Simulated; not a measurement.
# Cs3GaF6: the cost of one run

Method: DFT PBE, scalar-relativistic, plane waves, PAW.

## (1) The structure to begin with

The structure is cubic, space group Fm-3m (No. 225). Conventional cell: a = 9.448 Å, b = 9.448 Å, c = 9.448 Å, α = 90.00°, β = 90.00°, γ = 90.00°. Around Cs (site symmetry -43m) lie 12 F at 3.37 Å. Cs (site symmetry m-3m) has 6 F at 2.80 Å as nearest neighbours. Ga (site symmetry m-3m) has 6 F at 1.92 Å as nearest neighbours. F (site symmetry 4mm) is surrounded by 1 Ga at 1.92 Å.

As a file:

```cif
data_structure
_symmetry_space_group_name_H-M 'P 1'
_symmetry_Int_Tables_number 1
_cell_length_a 6.6806
_cell_length_b 6.6806
_cell_length_c 6.6806
_cell_angle_alpha 60.000
_cell_angle_beta 60.000
_cell_angle_gamma 60.000
_cell_volume 210.83
loop_
_atom_site_label
_atom_site_type_symbol
_atom_site_fract_x
_atom_site_fract_y
_atom_site_fract_z
_atom_site_occupancy
Cs1 Cs 0.75000 0.75000 0.75000 1
Cs2 Cs 0.25000 0.25000 0.25000 1
Cs3 Cs 0.00000 0.00000 0.00000 1
Ga1 Ga 0.50000 0.50000 0.50000 1
F1 F 0.29650 0.70350 0.70350 1
F2 F 0.70350 0.29650 0.70350 1
F3 F 0.70350 0.29650 0.29650 1
F4 F 0.29650 0.70350 0.29650 1
F5 F 0.70350 0.70350 0.29650 1
F6 F 0.29650 0.29650 0.70350 1
```

The structure comes from the Crystallography Open Database.

## (2) Ground state at the listed geometry

Input file input.yaml:

```yaml
crystal:
  lattice:
    - [0.0, 4.7239, 4.7239]
    - [4.7239, 0.0, 4.7239]
    - [4.7239, 4.7239, 0.0]
  atoms:
    - { symbol: Cs, position: [0.75, 0.75, 0.75] }
    - { symbol: Cs, position: [0.25, 0.25, 0.25] }
    - { symbol: Cs, position: [0.0, 0.0, 0.0] }
    - { symbol: Ga, position: [0.5, 0.5, 0.5] }
    - { symbol: F, position: [0.2965, 0.7035, 0.7035] }
    - { symbol: F, position: [0.7035, 0.2965, 0.7035] }
    - { symbol: F, position: [0.7035, 0.2965, 0.2965] }
    - { symbol: F, position: [0.2965, 0.7035, 0.2965] }
    - { symbol: F, position: [0.7035, 0.7035, 0.2965] }
    - { symbol: F, position: [0.2965, 0.2965, 0.7035] }
basis:
  ecutwfc: 420
  fft_grid_basis: typed
kpoints:
  mp_grid: { grid: [6, 6, 6] }
hamiltonian:
  xc: pbe
scf:
  occupations: { method: gaussian, width: 0.05 }
output:
  forces: true
  stress: true
  eigenvalues: true
  bader: true
  write_density: true
  volumetric_format: npy
  elf: true
```

Started as:

```sh
> dft run input.yaml --threads 2 --pin off --max-ram 4096MiB --backend cpu --events-out ev --progress --plain --runs-dir out
```

What time and memory should one allow on 2 threads of Arm Neoverse V1, shared host?

About 31 s, with a peak of 0.56 GiB.
